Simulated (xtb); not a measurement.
# GFN2-xTB run of C10H9IOs+ ([OsCp(C5H4I)]+)

We compute a structure relaxation of C10H9IOs+ ([OsCp(C5H4I)]+). 

The results are computed with xtb 6.7.1.

5 further runs of the same task are left out: 5 set aside as unsound or not needed.

**1. The system as given**

C10H9IOs+ has 21 atoms, charge +1, and is taken as a doublet. SMILES: `I[c-]12->[Os+3]3456789(<-[cH]%10[cH]->3[cH]->4[cH-]->5[cH]->6%10)<-[cH]([cH]->7[cH]->81)[cH]->92`. All atoms were displaced at random from a relaxed shape. The run starts from this shape.

Some bond lengths: Os1–C2 2.246 Å, Os1–C3 2.129 Å, C2–C3 1.342 Å, Os1–C4 2.228 Å, C3–C4 1.415 Å, Os1–C5 2.188 Å, C4–C5 1.497 Å, Os1–C6 2.217 Å, C2–C6 1.489 Å, C5–C6 1.488 Å, Os1–C12 2.332 Å, C12–I13 2.070 Å, C12–C14 1.490 Å, Os1–C15 2.301 Å, C14–C15 1.391 Å, Os1–C16 2.201 Å. Some angles: Os1–C2–C3 67.4°, Os1–C2–C6 69.4°, C3–C2–C6 109.2°, C2–Os1–C3 35.6°, C2–Os1–C4 61.2°, C2–Os1–C5 64.8°, C2–Os1–C6 39.0°, C2–Os1–C12 145.3°, C2–Os1–C15 144.0°, C2–Os1–C16 119.4°.

**2. A geometry optimisation at GFN2-xTB**

Input file mol.coord:

```
$coord
      0.097868915994      0.134340630200      0.120999163760  os
     -0.521243156956      2.304350933630      3.716410985734  c
      1.876592528060      1.523289331800      3.451357999494  c
      2.062409297894     -1.138276531168      3.620110542423  c
     -0.564593474254     -2.177191262704      3.483899083360  c
     -2.238456183664      0.079538572585      3.597093678225  c
     -1.233273063453      3.980349033561      3.970125615226  h
      3.585868705045      2.595897880137      3.914227516460  h
      3.628897768903     -2.444474125771      3.763691933372  h
     -1.188070814552     -4.053009003052      3.741449856885  h
     -4.394180157592     -0.075097716193      3.776239714840  h
     -1.740664527915     -1.258973338748     -3.632733912936  c
     -4.798109116731     -3.677501524828     -3.949867751170  i
      0.924813068131     -2.168517419792     -3.596942500135  c
      2.483383586677     -0.053252482192     -3.509977303880  c
      0.893443614462      2.201644318756     -3.398748024184  c
     -1.774377241979      1.384243283550     -3.638270810481  c
      1.752947747725     -3.871689781395     -4.005047754009  h
      4.236520307015      0.123644780334     -3.750199288842  h
      1.417691435955      4.441933536762     -3.831684279336  h
     -3.413280018083      2.537146294923     -3.913887365757  h
$end
```

Command:

```
$ xtb mol.coord --gfn 2 -o extreme -c 1 --uhf 1 | tee mol.out
```

Log:

```text
* xtb version 6.7.1
   ID    Z sym.   atoms
    1   76 os     1
    2    6 c      2-6, 12, 14-17
    3    1 h      7-11, 18-21
    4   53 i      13

           -------------------------------------------------
          |                Calculation Setup                |
           -------------------------------------------------

          program call               : xtb mol.coord --gfn 2 -o extreme -c 1 --uhf 1
          coordinate file            : mol.coord
          omp threads                :                     1

           -------------------------------------------------
          |                 G F N 2 - x T B                 |
           -------------------------------------------------

      * Hamiltonian:
        H0-scaling (s, p, d)           1.850000    2.230000    2.230000
        zeta-weighting                 0.500000
      * Dispersion:
        s8                             2.700000
        a1                             0.520000
        a2                             5.000000
        s9                             5.000000
      * Repulsion:
        kExp                           1.500000    1.000000
        rExp                           1.000000
      * Coulomb:
        alpha                          2.000000
        third order                    shell-resolved
        anisotropic                    true
        a3                             3.000000
        a5                             4.000000
        cn-shift                       1.200000
        cn-exp                         4.000000
        max-rad                        5.000000

          ...................................................
          :                      SETUP                      :
          :.................................................:
          :  # basis functions                  69          :
          :  # atomic orbitals                  67          :
          :  # shells                           35          :
          :  # electrons                        63          :
          :  max. iterations                   250          :
          :  Hamiltonian                  GFN2-xTB          :
          :  restarted?                      false          :
          :  GBSA solvation                  false          :
          :  PC potential                    false          :
          :  electronic temp.          300.0000000     K    :
          :  accuracy                    1.0000000          :
          :  -> integral cutoff          0.2500000E+02      :
          :  -> integral neglect         0.1000000E-07      :
          :  -> SCF convergence          0.1000000E-05 Eh   :
          :  -> wf. convergence          0.1000000E-03 e    :
          :  Broyden damping             0.4000000          :
          :  net charge                          1          :
          :  unpaired electrons                  1          :
          ...................................................

 iter      E             dE          RMSdq      gap      omega  full diag
   1    -32.6202466 -0.326202E+02  0.105E+01    2.09       0.0  T
   2    -31.7521313  0.868115E+00  0.176E+01    0.58       1.0  T
   3    -32.9933266 -0.124120E+01  0.389E+00    1.72       1.0  T
[... 19 lines of this table left out ...]
  23    -33.0567983 -0.560092E-09  0.292E-04    1.93      74.8  T

   *** convergence criteria satisfied after 23 iterations ***

         #    Occupation            Energy/Eh            Energy/eV
      -------------------------------------------------------------
         1        2.0000           -0.8874869             -24.1497
       ...           ...                  ...                  ...
        26        2.0000           -0.5740870             -15.6217
        27        2.0000           -0.5650670             -15.3763
        28        2.0000           -0.5511209             -14.9968
[... 8 lines of this table left out ...]
        37                         -0.3618536              -9.8465
       ...                                ...                  ...
        67                          3.9028453             106.2018
      -------------------------------------------------------------
                  HL-Gap            0.0707507 Eh            1.9252 eV
             Fermi-level           -0.5132160 Eh          -13.9653 eV

 SCC (total)                   0 d,  0 h,  0 min,  0.084 sec
 SCC setup                      ...        0 min,  0.000 sec (  0.281%)
 Dispersion                     ...        0 min,  0.000 sec (  0.360%)
 classical contributions        ...        0 min,  0.000 sec (  0.076%)
 integral evaluation            ...        0 min,  0.008 sec (  9.448%)
 iterations                     ...        0 min,  0.057 sec ( 67.426%)
 molecular gradient             ...        0 min,  0.018 sec ( 21.625%)
 printout                       ...        0 min,  0.001 sec (  0.741%)

[... 3 lines left out ...]
         :: total energy             -32.572367074733 Eh    ::
[... 39 lines left out ...]
          :   energy convergence         0.5000000E-07 Eh   :
          :   grad. convergence          0.5000000E-04 Eh/α :
[... 27 lines left out ...]
 * total energy  :   -32.5723671 Eh     change       -0.2686633E-09 Eh
[... 16 lines left out ...]
 * total energy  :   -32.6339295 Eh     change       -0.6156246E-01 Eh
[... 16 lines left out ...]
 * total energy  :   -32.6465199 Eh     change       -0.1259035E-01 Eh
[... 16 lines left out ...]
 * total energy  :   -32.6476656 Eh     change       -0.1145710E-02 Eh
[... 16 lines left out ...]
 * total energy  :   -32.6479520 Eh     change       -0.2863678E-03 Eh
[... 16 lines left out ...]
 * total energy  :   -32.6480343 Eh     change       -0.8234466E-04 Eh
[... 16 lines left out ...]
 * total energy  :   -32.6480581 Eh     change       -0.2380776E-04 Eh
[... 16 lines left out ...]
 * total energy  :   -32.6480646 Eh     change       -0.6455165E-05 Eh
[... 16 lines left out ...]
 * total energy  :   -32.6480669 Eh     change       -0.2330666E-05 Eh
[... 16 lines left out ...]
 * total energy  :   -32.6480674 Eh     change       -0.5227991E-06 Eh
[... 16 lines left out ...]
 * total energy  :   -32.6480676 Eh     change       -0.1962449E-06 Eh
[... 18 lines left out ...]
 * total energy  :   -32.6480677 Eh     change       -0.4185858E-07 Eh
[... 16 lines left out ...]
 * total energy  :   -32.6480677 Eh     change       -0.3158803E-08 Eh
[... 14 lines left out ...]
 * total energy  :   -32.6480677 Eh     change       -0.5881226E-08 Eh
[... 4 lines left out ...]
   *** GEOMETRY OPTIMIZATION CONVERGED AFTER 14 ITERATIONS ***
[... 2 lines left out ...]
 total energy gain   :        -0.0757006 Eh      -47.5028 kcal/mol
[... 15 lines left out ...]
 final structure:
[... 39 lines left out ...]
          |                Final Singlepoint                |
[... 18 lines left out ...]
          :  -> SCF convergence          0.1000000E-05 Eh   :
          :  -> wf. convergence          0.1000000E-03 e    :
[... 11 lines left out ...]
   *** convergence criteria satisfied after 4 iterations ***
[... 28 lines left out ...]
         :: total energy             -32.648067664458 Eh    ::
[... 17 lines left out ...]
    * Orbital Energies and Occupations

         #    Occupation            Energy/Eh            Energy/eV
      -------------------------------------------------------------
         1        2.0000           -0.8867668             -24.1302
       ...           ...                  ...                  ...
        20        2.0000           -0.6330110             -17.2251
        21        2.0000           -0.6291316             -17.1195
        22        2.0000           -0.6287968             -17.1104
[... 20 lines of this table left out ...]
        43                         -0.0930933              -2.5332
       ...                                ...                  ...
        67                          3.7860007             103.0223
      -------------------------------------------------------------
                  HL-Gap            0.0758754 Eh            2.0647 eV
             Fermi-level           -0.5125810 Eh          -13.9480 eV

     #   Z          covCN         q      C6AA      α(0)
     1  76 os       8.245     0.164   315.350    29.174
     2   6 c        3.813    -0.019    20.912     6.509
     3   6 c        3.803    -0.019    20.919     6.512
[... 17 lines of this table left out ...]
    21   1 h        0.926     0.105     1.737     2.061

 Mol. C6AA /au·bohr⁶  :       8873.427015
 Mol. C8AA /au·bohr⁸  :     455626.347522
 Mol. α(0) /au        :        145.809059

Wiberg/Mayer (AO) data.
largest (>0.10) Wiberg bond orders for each atom

 ---------------------------------------------------------------------------
     #   Z sym  total        # sym  WBO       # sym  WBO       # sym  WBO
 ---------------------------------------------------------------------------
     1  76 os   4.480 --     2 c    0.434     4 c    0.434     3 c    0.427
                             6 c    0.421    16 c    0.421    15 c    0.421
                             5 c    0.421    14 c    0.419    17 c    0.419
                            12 c    0.369
     2   6 c    3.975 --     3 c    1.239     6 c    1.238     7 h    0.938
                             1 os   0.434
     3   6 c    3.972 --     2 c    1.239     4 c    1.239     8 h    0.937
                             1 os   0.427
     4   6 c    3.975 --     3 c    1.239     5 c    1.239     9 h    0.938
                             1 os   0.434
     5   6 c    3.977 --     6 c    1.249     4 c    1.239    10 h    0.939
                             1 os   0.421
     6   6 c    3.977 --     5 c    1.249     2 c    1.238    11 h    0.939
                             1 os   0.421
     7   1 h    0.988 --     2 c    0.938
     8   1 h    0.987 --     3 c    0.937
     9   1 h    0.988 --     4 c    0.938
    10   1 h    0.988 --     5 c    0.939
    11   1 h    0.988 --     6 c    0.939
    12   6 c    3.954 --    17 c    1.227    14 c    1.227    13 i    1.008
                             1 os   0.369
    13  53 i    1.198 --    12 c    1.008
    14   6 c    3.979 --    15 c    1.238    12 c    1.227    18 h    0.940
                             1 os   0.419
    15   6 c    3.977 --    16 c    1.243    14 c    1.238    19 h    0.938
                             1 os   0.421
    16   6 c    3.977 --    15 c    1.243    17 c    1.238    20 h    0.938
                             1 os   0.421
    17   6 c    3.979 --    16 c    1.238    12 c    1.227    21 h    0.940
                             1 os   0.419
    18   1 h    0.989 --    14 c    0.940
    19   1 h    0.986 --    15 c    0.938
    20   1 h    0.986 --    16 c    0.938
    21   1 h    0.989 --    17 c    0.940
 ---------------------------------------------------------------------------

Topologies differ in total number of bonds
Writing topology from bond orders to xtbtopo.mol

molecular dipole:
                 x           y           z       tot (Debye)
 q only:        0.293       0.202       0.172
   full:        0.481       0.346      -0.026       1.507
molecular quadrupole (traceless):
                xx          xy          yy          xz          yz          zz
 q only:       -1.973      -0.587      -1.664      -0.740      -0.591       3.637
  q+dip:       -2.044      -4.221       0.244      -2.062      -1.573       1.800
   full:       -2.624      -2.815      -1.105      -1.808      -1.394       3.729

           -------------------------------------------------
          |                Geometry Summary                 |
           -------------------------------------------------

      molecular mass/u    :      446.3081573
   center of mass at/Å    :       -0.6669869      -0.5184257      -0.6068852
  moments of inertia/u·Å² :        0.4620214E+03   0.1766242E+04   0.1999006E+04
rotational constants/cm⁻¹ :        0.3648669E-01   0.9544350E-02   0.8433007E-02

 * 20 selected distances

     #   Z          #   Z                                           value/Å
     2   6 c        3   6 c                                       1.4248091
     3   6 c        4   6 c                                       1.4248400
     4   6 c        5   6 c                                       1.4253227
     2   6 c        6   6 c                                       1.4254344
     5   6 c        6   6 c                                       1.4227845
     2   6 c        7   1 h                                       1.0803129
     3   6 c        8   1 h                                       1.0803865
     4   6 c        9   1 h                                       1.0803080
     5   6 c       10   1 h                                       1.0802180
     6   6 c       11   1 h                                       1.0802270
    12   6 c       13  53 i                                       2.0974623 (max)
    12   6 c       14   6 c                                       1.4255533
    14   6 c       15   6 c                                       1.4246924
    15   6 c       16   6 c                                       1.4245921
    12   6 c       17   6 c                                       1.4255451
    16   6 c       17   6 c                                       1.4247014
    14   6 c       18   1 h                                       1.0803517
    15   6 c       19   1 h                                       1.0801253 (min)
    16   6 c       20   1 h                                       1.0801385
    17   6 c       21   1 h                                       1.0803490

 * 3 distinct bonds (by element types)

   Z      Z             #   av. dist./Å        max./Å        min./Å
   1 H    6 C           9     1.0802685     1.0803865     1.0801253
   6 C    6 C          10     1.4248275     1.4255533     1.4227845
   6 C   53 I           1     2.0974623     2.0974623     2.0974623

optimized geometry written to: xtbopt.coord

           -------------------------------------------------
          | TOTAL ENERGY              -32.648067664458 Eh   |
          | GRADIENT NORM               0.000046607927 Eh/α |
          | HOMO-LUMO GAP               2.064675323878 eV   |
           -------------------------------------------------

------------------------------------------------------------------------
------------------------------------------------------------------------
 total:
 * wall-time:     0 d,  0 h,  0 min,  0.998 sec
 *  cpu-time:     0 d,  0 h,  0 min,  0.932 sec
 * ratio c/w:     0.935 speedup
 SCF:
 * wall-time:     0 d,  0 h,  0 min,  0.084 sec
 *  cpu-time:     0 d,  0 h,  0 min,  0.079 sec
 * ratio c/w:     0.940 speedup
 ANC optimizer:
 * wall-time:     0 d,  0 h,  0 min,  0.875 sec
 *  cpu-time:     0 d,  0 h,  0 min,  0.821 sec
 * ratio c/w:     0.938 speedup
```

Standard error:

```text
normal termination of xtb
```

Run time: 1.1 s. Hardware: 1 thread of Intel Xeon at 2.50GHz (Skylake/Cascade Lake), shared host.

Steps, from the record of the run:

| step | energy from the first frame kept (eV) |
| --- | --- |
| 0 | 0.0000 |
| 1 | -1.6752 |
| 2 | -2.0178 |
| 3 | -2.0490 |
| 4 | -2.0568 |
| 5 | -2.0590 |
| 6 | -2.0597 |
| 7 | -2.0598 |
| 8 | -2.0599 |
| 9 | -2.0599 |
| 10 | -2.0599 |
| 11 | -2.0599 |
| 12 | -2.0599 |
| 13 | -2.0599 |

After the run. Some bond lengths: Os1–C2 2.259 Å, Os1–C3 2.269 Å, C2–C3 1.425 Å, Os1–C4 2.259 Å, C3–C4 1.425 Å, Os1–C5 2.256 Å, C4–C5 1.425 Å, Os1–C6 2.255 Å, C2–C6 1.425 Å, C5–C6 1.423 Å, Os1–C12 2.295 Å, C12–I13 2.097 Å, Os1–C14 2.256 Å, C12–C14 1.426 Å, Os1–C15 2.242 Å, C14–C15 1.425 Å. Some angles: Os1–C2–C3 72.0°, Os1–C2–C6 71.5°, C3–C2–C6 108.0°, C2–Os1–C3 36.7°, C2–Os1–C4 61.3°, C2–Os1–C5 61.4°, C2–Os1–C6 36.8°, C2–Os1–C12 143.3°, C2–Os1–C14 179.3°, C2–Os1–C15 143.7°.

**3. Results**

At GFN2-xTB:

| quantity | value |
| --- | --- |
| total energy at the end | -32.64807 Eh |
| HOMO energy (partly filled) | -14.46 eV |
| LUMO energy | -12.39 eV |
| dispersion energy | -55.76 kJ/mol |
| mean polarisability (D4 model) | 145.8 bohr³ |

What this shows: At the final geometry: Some bond lengths: Os1–C2 2.259 Å, Os1–C3 2.269 Å, C2–C3 1.425 Å, Os1–C4 2.259 Å, C3–C4 1.425 Å, Os1–C5 2.256 Å, C4–C5 1.425 Å, Os1–C6 2.255 Å, C2–C6 1.425 Å, C5–C6 1.423 Å, Os1–C12 2.295 Å, C12–I13 2.097 Å, Os1–C14 2.256 Å, C12–C14 1.426 Å, Os1–C15 2.242 Å, C14–C15 1.425 Å. Some angles: Os1–C2–C3 72.0°, Os1–C2–C6 71.5°, C3–C2–C6 108.0°, C2–Os1–C3 36.7°, C2–Os1–C4 61.3°, C2–Os1–C5 61.4°, C2–Os1–C6 36.8°, C2–Os1–C12 143.3°, C2–Os1–C14 179.3°, C2–Os1–C15 143.7°. The optimisation took 14 steps and changed the energy by -2.060 eV. Mulliken charges run from -0.03 on C14 to +0.16 on Os1.
